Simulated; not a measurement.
# Cu, 8 atoms: phonons on a GPU

Aim: the phonons of Cu in a cell of 8 atoms at the typed geometry, and what it costs in time.

Computed with an electronic-structure code early development (run time, phonons, PBE, PAW, unless a step's input says otherwise).

**1. The system as given**

The structure is triclinic, space group P1 (No. 1). Conventional cell: a = 3.630 Å, b = 3.630 Å, c = 7.260 Å, α = 90.00°, β = 90.00°, γ = 90.00°. Around Cu (site symmetry 1) lie 12 Cu at 2.49 to 2.65 Å. Cu (site symmetry 1) has 12 Cu at 2.52 to 2.61 Å as nearest neighbours. Cu (site symmetry 1) has 12 Cu at 2.49 to 2.66 Å as nearest neighbours. Around Cu (site symmetry 1) lie 12 Cu at 2.44 to 2.65 Å. Cu (site symmetry 1) is surrounded by 12 Cu at 2.44 to 2.72 Å. Cu (site symmetry 1) has 12 Cu at 2.48 to 2.72 Å as nearest neighbours. Around Cu (site symmetry 1) lie 12 Cu at 2.47 to 2.72 Å. Around Cu (site symmetry 1) lie 12 Cu at 2.47 to 2.67 Å.

Cell or atoms stand a little off a more symmetric structure (Fm-3m at a tolerance of 0.3 Å), so results at this geometry aren't those of that ideal crystal.

Coordinates:

```cif
data_structure
_symmetry_space_group_name_H-M 'P1'
_symmetry_Int_Tables_number 1
_cell_length_a 3.6300
_cell_length_b 3.6300
_cell_length_c 7.2600
_cell_angle_alpha 90.000
_cell_angle_beta 90.000
_cell_angle_gamma 90.000
_cell_volume 95.66
loop_
_atom_site_label
_atom_site_type_symbol
_atom_site_symmetry_multiplicity
_atom_site_Wyckoff_symbol
_atom_site_fract_x
_atom_site_fract_y
_atom_site_fract_z
_atom_site_occupancy
Cu1 Cu 1 a 0.99314 0.00328 0.00146 1
Cu2 Cu 1 a 0.48135 0.50186 0.00393 1
Cu3 Cu 1 a 0.98589 0.49550 0.24838 1
Cu4 Cu 1 a 0.49820 0.01389 0.25605 1
Cu5 Cu 1 a 0.01470 0.98696 0.48980 1
Cu6 Cu 1 a 0.51568 0.49168 0.50094 1
Cu7 Cu 1 a 0.98007 0.49775 0.76295 1
Cu8 Cu 1 a 0.51443 0.00239 0.74609 1
```

**2. The run**

The input, input.yaml:

```yaml
crystal:
  lattice:
    - [7.2600000000, 0.0000000000, 0.0000000000]
    - [0.0000000000, 3.6300000000, 0.0000000000]
    - [0.0000000000, 0.0000000000, 3.6300000000]
  atoms:
    - { symbol: Cu, position: [0.001455131965, -0.006856463185, 0.003280375417] }
    - { symbol: Cu, position: [0.003926392770, 0.481352157763, 0.501861079923] }
    - { symbol: Cu, position: [0.248384108386, -0.014111116383, 0.495496123005] }
    - { symbol: Cu, position: [0.256048881182, 0.498199729957, 0.013891956608] }
    - { symbol: Cu, position: [0.489803499150, 0.014700658837, -0.013044819648] }
    - { symbol: Cu, position: [0.500939693277, 0.515684807440, 0.491677356461] }
    - { symbol: Cu, position: [0.762946335198, -0.019928385441, 0.497751552331] }
    - { symbol: Cu, position: [0.746094279740, 0.514428296267, 0.002386269985] }
kpoints:
  mp_grid: { grid: [2, 4, 4], shift: [0, 0, 0] }
hamiltonian:
  xc: pbe
  dispersion: none
  pseudopotentials: { kind: paw, source: dft }
magnetization: { spin_polarized: false }
scf:
  occupations: { method: fermi_dirac, width: 0.1 eV }
phonons:
  method: dfpt
  qpoints: [[0, 0, 0], [0.5, 0, 0]]
```

Launch:

```console
$ dft run input --backend cuda --devices 1 --progress --threads 11 --events-out ev
```

Output is read from the event file ev (JSON lines; wall_s counts from the launch). Shown abridged and rounded, without the events on hardware, phases and memory, routine notices, empty fields, tables of k points and occupations, and bookkeeping fields. The stream was stored slimmed: long arrays are kept only as their count, sum of squares and largest size, and of events that repeat many times not all were kept.

ev:

```text
{"event":"step_started","wall_s":0.001,"data":{"kind":"phonons"}}
{"event":"scf_started","wall_s":0.238,"data":{"index":0,"role":"production"}}
{"event":"scf_iter","wall_s":1.587,"data":{"iter":1,"output_side_evaluated":false,"harris_foulkes_ev":-53007.866921,"e_count_term_ev":0.0,"delta":0.220586,"dr2_ev":33.24189,"dr2_onsite_ev":0.942533,"dr2_onsite_gated":true,"dr2_pauli_tau_gated":false,"ethr_ev":0.02185,"mixer_reset":false}}
{"event":"scf_iter","wall_s":1.864,"data":{"iter":2,"output_side_evaluated":false,"harris_foulkes_ev":-53001.958974,"e_count_term_ev":0.0,"abs_delta_harris_foulkes_plus_count_term_ev":5.907947,"delta":0.0891,"dr2_ev":6.483503,"dr2_onsite_ev":1.567549,"dr2_onsite_gated":true,"dr2_pauli_tau_gated":false,"band_drift_ev":1.626507,"ethr_ev":0.02185,"mixer_reset":false}}
{"event":"scf_iter","wall_s":2.664,"data":{"iter":3,"output_side_evaluated":false,"harris_foulkes_ev":-53000.99587,"e_count_term_ev":0.0,"abs_delta_harris_foulkes_plus_count_term_ev":0.963104,"delta":0.02642,"dr2_ev":0.599999,"dr2_onsite_ev":1.368839,"dr2_onsite_gated":true,"dr2_pauli_tau_gated":false,"band_drift_ev":0.650554,"ethr_ev":0.0003962,"mixer_reset":false,"period2_ratio":1.646244}}
{"event":"scf_iter","wall_s":3.017,"data":{"iter":4,"output_side_evaluated":false,"harris_foulkes_ev":-53000.904014,"e_count_term_ev":0.0,"abs_delta_harris_foulkes_plus_count_term_ev":0.09186,"delta":0.01128,"dr2_ev":0.104369,"dr2_onsite_ev":0.451752,"dr2_onsite_gated":true,"dr2_pauli_tau_gated":false,"band_drift_ev":0.254107,"ethr_ev":0.0003947,"mixer_reset":false,"period2_ratio":1.494857}}
{"event":"scf_iter","wall_s":3.535,"data":{"iter":5,"output_side_evaluated":false,"harris_foulkes_ev":-53000.9149,"e_count_term_ev":0.0,"abs_delta_harris_foulkes_plus_count_term_ev":0.01089,"delta":0.002926,"dr2_ev":0.004709,"dr2_onsite_ev":0.008903,"dr2_onsite_gated":true,"dr2_pauli_tau_gated":false,"band_drift_ev":0.156151,"ethr_ev":6.866e-05,"mixer_reset":false,"period2_ratio":1.638793}}
{"event":"scf_iter","wall_s":3.859,"data":{"iter":6,"output_side_evaluated":false,"harris_foulkes_ev":-53000.914583,"e_count_term_ev":0.0,"abs_delta_harris_foulkes_plus_count_term_ev":0.0003178,"delta":0.0008751,"dr2_ev":0.0004365,"dr2_onsite_ev":3.941e-05,"dr2_onsite_gated":true,"dr2_pauli_tau_gated":false,"band_drift_ev":0.01737,"ethr_ev":3.098e-06,"mixer_reset":false,"period2_ratio":0.850684}}
{"event":"scf_iter","wall_s":4.242,"data":{"iter":7,"output_side_evaluated":false,"harris_foulkes_ev":-53000.914584,"e_count_term_ev":0.0,"abs_delta_harris_foulkes_plus_count_term_ev":1.092e-06,"delta":0.0001542,"dr2_ev":1.648e-05,"dr2_onsite_ev":0.000365,"dr2_onsite_gated":true,"dr2_pauli_tau_gated":false,"band_drift_ev":0.009505,"ethr_ev":2.871e-07,"mixer_reset":false,"period2_ratio":1.70619}}
{"event":"scf_iter","wall_s":4.672,"data":{"iter":8,"output_side_evaluated":false,"harris_foulkes_ev":-53000.914582,"e_count_term_ev":0.0,"abs_delta_harris_foulkes_plus_count_term_ev":1.629e-06,"delta":9.075e-05,"dr2_ev":5.637e-06,"dr2_onsite_ev":2.277e-05,"dr2_onsite_gated":true,"dr2_pauli_tau_gated":false,"band_drift_ev":0.000924,"ethr_ev":1.084e-08,"mixer_reset":false,"period2_ratio":0.989388}}
[... left out: 1 scf_iter ...]
{"event":"scf_iter","wall_s":5.408,"data":{"iter":10,"output_side_evaluated":false,"harris_foulkes_ev":-53000.914581,"e_count_term_ev":0.0,"abs_delta_harris_foulkes_plus_count_term_ev":1.26e-07,"delta":1.07e-05,"dr2_ev":6.646e-08,"dr2_onsite_ev":6.343e-08,"dr2_onsite_gated":true,"dr2_pauli_tau_gated":false,"band_drift_ev":0.0005427,"ethr_ev":4.522e-10,"mixer_reset":false,"period2_ratio":0.731768}}
{"event":"scf_iter","wall_s":5.755,"data":{"iter":11,"output_side_evaluated":false,"harris_foulkes_ev":-53000.914581,"e_count_term_ev":0.0,"abs_delta_harris_foulkes_plus_count_term_ev":1.403e-08,"delta":1.662e-06,"dr2_ev":2.092e-09,"dr2_onsite_ev":2.896e-09,"dr2_onsite_gated":true,"dr2_pauli_tau_gated":false,"band_drift_ev":0.0001505,"ethr_ev":4.372e-11,"mixer_reset":false,"period2_ratio":0.647182}}
{"event":"scf_iter","wall_s":6.065,"data":{"iter":12,"output_side_evaluated":false,"harris_foulkes_ev":-53000.914581,"e_count_term_ev":0.0,"abs_delta_harris_foulkes_plus_count_term_ev":2.183e-11,"delta":6.352e-07,"dr2_ev":3.751e-10,"dr2_onsite_ev":1.495e-10,"dr2_onsite_gated":true,"dr2_pauli_tau_gated":false,"band_drift_ev":1.611e-05,"ethr_ev":1.376e-12,"mixer_reset":false,"period2_ratio":1.04765}}
{"event":"scf_iter","wall_s":6.335,"data":{"iter":13,"output_side_evaluated":false,"harris_foulkes_ev":-53000.914581,"e_count_term_ev":0.0,"abs_delta_harris_foulkes_plus_count_term_ev":1.455e-11,"delta":3.371e-07,"dr2_ev":8.859e-11,"dr2_onsite_ev":1.301e-10,"dr2_onsite_gated":true,"dr2_pauli_tau_gated":false,"band_drift_ev":1.229e-05,"ethr_ev":1e-12,"mixer_reset":false,"period2_ratio":0.784841}}
{"event":"scf_iter","wall_s":6.604,"data":{"iter":14,"output_side_evaluated":false,"harris_foulkes_ev":-53000.914581,"e_count_term_ev":0.0,"abs_delta_harris_foulkes_plus_count_term_ev":2.183e-11,"delta":8.952e-08,"dr2_ev":1.247e-11,"dr2_onsite_ev":1.75e-11,"dr2_onsite_gated":true,"dr2_pauli_tau_gated":false,"band_drift_ev":5.99e-06,"ethr_ev":1e-12,"mixer_reset":false,"period2_ratio":0.471443}}
{"event":"scf_iter","wall_s":9.659,"data":{"iter":15,"free_energy_ev":-53000.914581,"output_side_evaluated":true,"harris_foulkes_ev":-53000.914581,"e_count_term_ev":0.0,"abs_delta_harris_foulkes_plus_count_term_ev":7.276e-12,"delta":5.175e-08,"dr2_ev":2.553e-12,"dr2_onsite_ev":2.038e-12,"dr2_onsite_gated":true,"dr2_pauli_tau_gated":false,"band_drift_ev":1.252e-06,"ethr_ev":1e-12,"mixer_reset":false}}
{"event":"scf_done","wall_s":9.660,"data":{"n_iterations":15,"n_hpsi":83609,"n_hpsi_bands":8721,"free_energy_ev":-53000.914581,"lagrangian_ev":-53000.914581,"components":{"e_band":-2857.865707,"e_kinetic":4480.598381,"e_local":-35534.020973,"e_nonlocal":3869.466416,"e_hartree":12997.322058,"e_xc":-1061.338965,"e_vxc":-1381.876161,"e_exx":0.0,"e_hubbard":0.0,"e_vhub":0.0,"e_paw":-11522.44213,"e_vpaw":-286.67984,"e_augmentation_tail":0.00225,"e_vtau":0.0,"e_constraint_dc":0.0,"e_ewald":-26230.425493,"e_disp":0.0,"e_smearing":-0.07613,"e_veff_alias":-5.821e-11,"e_penalty":0.0},"n_electrons":152.0,"fermi_energy_ev":16.841782,"magnetization_mub":0.0,"absolute_magnetization_mub":0.0,"n_hpsi_outside_levels":256,"missing_band_search":"none_missing","greatest_one_centre_occupation":{"electrons":0.995948,"limit":2.0,"site":3,"element":"Cu","l":0},"post_proce [...]
{"event":"nscf","wall_s":10.206,"data":{"n_k":20,"n_bands":92,"n_guard_bands":0,"n_alloc":10,"k_batch":1}}
{"event":"nscf","wall_s":13.887,"data":{"n_k":40,"n_bands":0,"n_guard_bands":0,"n_alloc":10,"k_batch":1}}
{"event":"phonons/perturbation","wall_s":51.787,"data":{"perturbation":1,"n_perturbations":24,"site":0,"alpha":0,"n_pairs":20}}
{"event":"phonons/zone_centre_finished","wall_s":91.064,"data":{"n_members":24,"site_masses_amu":[63.546,63.546,63.546,63.546,63.546,63.546,63.546,63.546],"asr_residual_pre_ev_ang2":0.0009796,"asr_row_sums_pre_ev_ang2":{"n":72,"squares":1.409e-05,"largest":0.0009796},"asr_residual_post_ev_ang2":0.0,"symmetrization_residual_ev_ang2":2.016e-06,"gamma_omega_inv_cm":[-1.155e-05,-9.906e-06,-8.139e-06,115.310202,117.378295,127.25087,130.140668,156.834203,159.491048,165.981473,168.977929,170.75954,172.296805,174.255866,176.592278,182.015891,194.994805,201.657907,206.258741,214.203547,217.57666,245.218666,245.852853,247.333894],"gamma_fermi_shifts":{"n":24,"first":[{"site":0,"alpha":0,"fermi_shift_closure":"applied","response_density_residual_ev_per_ang2":3.706e-09,"fermi_shift_ev_per_ang":-0.04005},{"site":0,"alpha":1,"fermi_shift_closure":"applied","resp [...]
{"event":"phonons/qpoint_finished","wall_s":91.065,"data":{"list":"qpoints","iq":1,"n_q":2,"record":{"q_frac":[0.0,0.0,0.0],"star_multiplicity":1,"omega_inv_cm":[-1.111e-05,-9.958e-06,-8.347e-06,115.310202,117.378295,127.25087,130.140668,156.834203,159.491048,165.981473,168.977929,170.75954,172.296805,174.255866,176.592278,182.015891,194.994805,201.657907,206.258741,214.203547,217.57666,245.218666,245.852853,247.333894],"hermiticity_residual_rel":5.274e-07,"symmetrization_residual_rel":0.0,"convergence_error_corrected":true},"record_obeys_acoustic_sum_rule":true,"force_constants_at_q":{"obeys_acoustic_sum_rule":false,"re_ev_ang2":{"n":576,"squares":1569.294734,"largest":7.643815},"im_ev_ang2":{"n":576,"squares":0.0,"largest":0.0}}}}
{"event":"phonons/qpoint","wall_s":91.066,"data":{"list":"qpoints","iq":2,"n_q":2,"q_frac":[0.5,0.0,0.0],"n_pairs":20}}
{"event":"nscf","wall_s":91.092,"data":{"n_k":40,"n_bands":0,"n_guard_bands":0,"n_alloc":10,"k_batch":1}}
{"event":"phonons/perturbation","wall_s":91.597,"data":{"perturbation":24,"n_perturbations":24,"site":7,"alpha":2,"n_pairs":20}}
{"event":"phonons/qpoint_finished","wall_s":130.997,"data":{"list":"qpoints","iq":2,"n_q":2,"record":{"q_frac":[0.5,0.0,0.0],"star_multiplicity":1,"omega_inv_cm":[63.605767,65.866727,69.759049,71.134515,93.409466,100.791622,151.501154,152.515356,159.216111,160.320924,163.909677,168.823456,173.399446,173.737661,179.693242,183.352766,185.074669,187.780473,224.447223,229.400341,232.156696,237.106628,239.44451,241.238829],"hermiticity_residual_rel":7.226e-12,"symmetrization_residual_rel":1.097e-12,"charge_response":[{"site":0,"alpha":0,"re_e_per_ang":-0.000519,"im_e_per_ang":-0.114944},{"site":0,"alpha":1,"re_e_per_ang":-0.0005416,"im_e_per_ang":-0.0003333},{"site":0,"alpha":2,"re_e_per_ang":0.0005285,"im_e_per_ang":-0.0001399},{"site":1,"alpha":0,"re_e_per_ang":-0.0003943,"im_e_per_ang":-0.115176},{"site":1,"alpha":1,"re_e_per_ang":0.0003618,"im_e_per [...]
{"event":"phonons/summary","wall_s":131.015,"data":{"n_members":24,"site_masses_amu":[63.546,63.546,63.546,63.546,63.546,63.546,63.546,63.546],"asr_residual_pre_ev_ang2":0.0009796,"asr_row_sums_pre_ev_ang2":{"n":72,"squares":1.409e-05,"largest":0.0009796},"asr_residual_post_ev_ang2":0.0,"symmetrization_residual_ev_ang2":2.016e-06,"gamma_omega_inv_cm":[-1.155e-05,-9.906e-06,-8.139e-06,115.310202,117.378295,127.25087,130.140668,156.834203,159.491048,165.981473,168.977929,170.75954,172.296805,174.255866,176.592278,182.015891,194.994805,201.657907,206.258741,214.203547,217.57666,245.218666,245.852853,247.333894],"gamma_fermi_shifts":{"n":24,"first":[{"site":0,"alpha":0,"fermi_shift_closure":"applied","response_density_residual_ev_per_ang2":3.706e-09,"fermi_shift_ev_per_ang":-0.04005},{"site":0,"alpha":1,"fermi_shift_closure":"applied","response_density [...]
{"event":"finished","wall_s":131.022,"data":{"n_iterations":15,"converged":true,"free_energy_ev":-53000.914581,"memory":{"peak_rss_gib":3.741089}}}
{"event":"device_alloc_peak","wall_s":131.041,"data":{"alloc_peak_gib":[10.941558]}}
{"event":"step_finished","wall_s":131.042,"data":{"kind":"phonons"}}
```

It took 2.2 min on 1 × NVIDIA GB300 with 11 threads of Arm Neoverse V2 (Grace), shared host; peak host memory 3.7 GiB. Peak allocation on the GPU: 11 GiB.

**3. What the events give**

Residual in the first SCF:

(pass, log10 dr2): (1, 1.5), (2, 0.8), (3, -0.2), (4, -1.0), (5, -2.3), (6, -3.4), (7, -4.8), (9, -6.2), (10, -7.2), (11, -8.7), (12, -9.4), (13, -10.1), (14, -10.9), (15, -11.6)

The clock, by part of the run:

```
       stage  seconds  share (%)
    start-up     0.24          0
   first SCF      9.4          7
all after it      120         93
```

The modes, cm⁻¹, imaginary ones as negative numbers:

- q = (0.000, 0.000, 0.000): 0, 0, 0, 115, 117, 127, 130, 157, 159, 166, 169, 171, 172, 174, 177, 182, 195, 202, 206, 214, 218, 245, 246, 247
- q = (0.500, 0.000, 0.000): 64, 66, 70, 71, 93, 101, 152, 153, 159, 160, 164, 169, 173, 174, 180, 183, 185, 188, 224, 229, 232, 237, 239, 241

**4. Outcome**

| quantity | value |
| --- | --- |
| time per pass of the first SCF | 0.63 s |
| electrons solved for (cell of the last SCF) | 152 |
| SCF passes in all | 15 |
| highest frequency | 247 cm⁻¹ |
| imaginary modes (beyond 5i cm⁻¹) | 0 |
| wall time | 2.2 min (1 × NVIDIA GB300 with 11 threads of Arm Neoverse V2 (Grace), shared host) |

**Reading.** Of the time up to the last event, 93 % went to the work after the first SCF. All modes at the 2 wave vectors listed are real, the highest at 247 cm⁻¹.
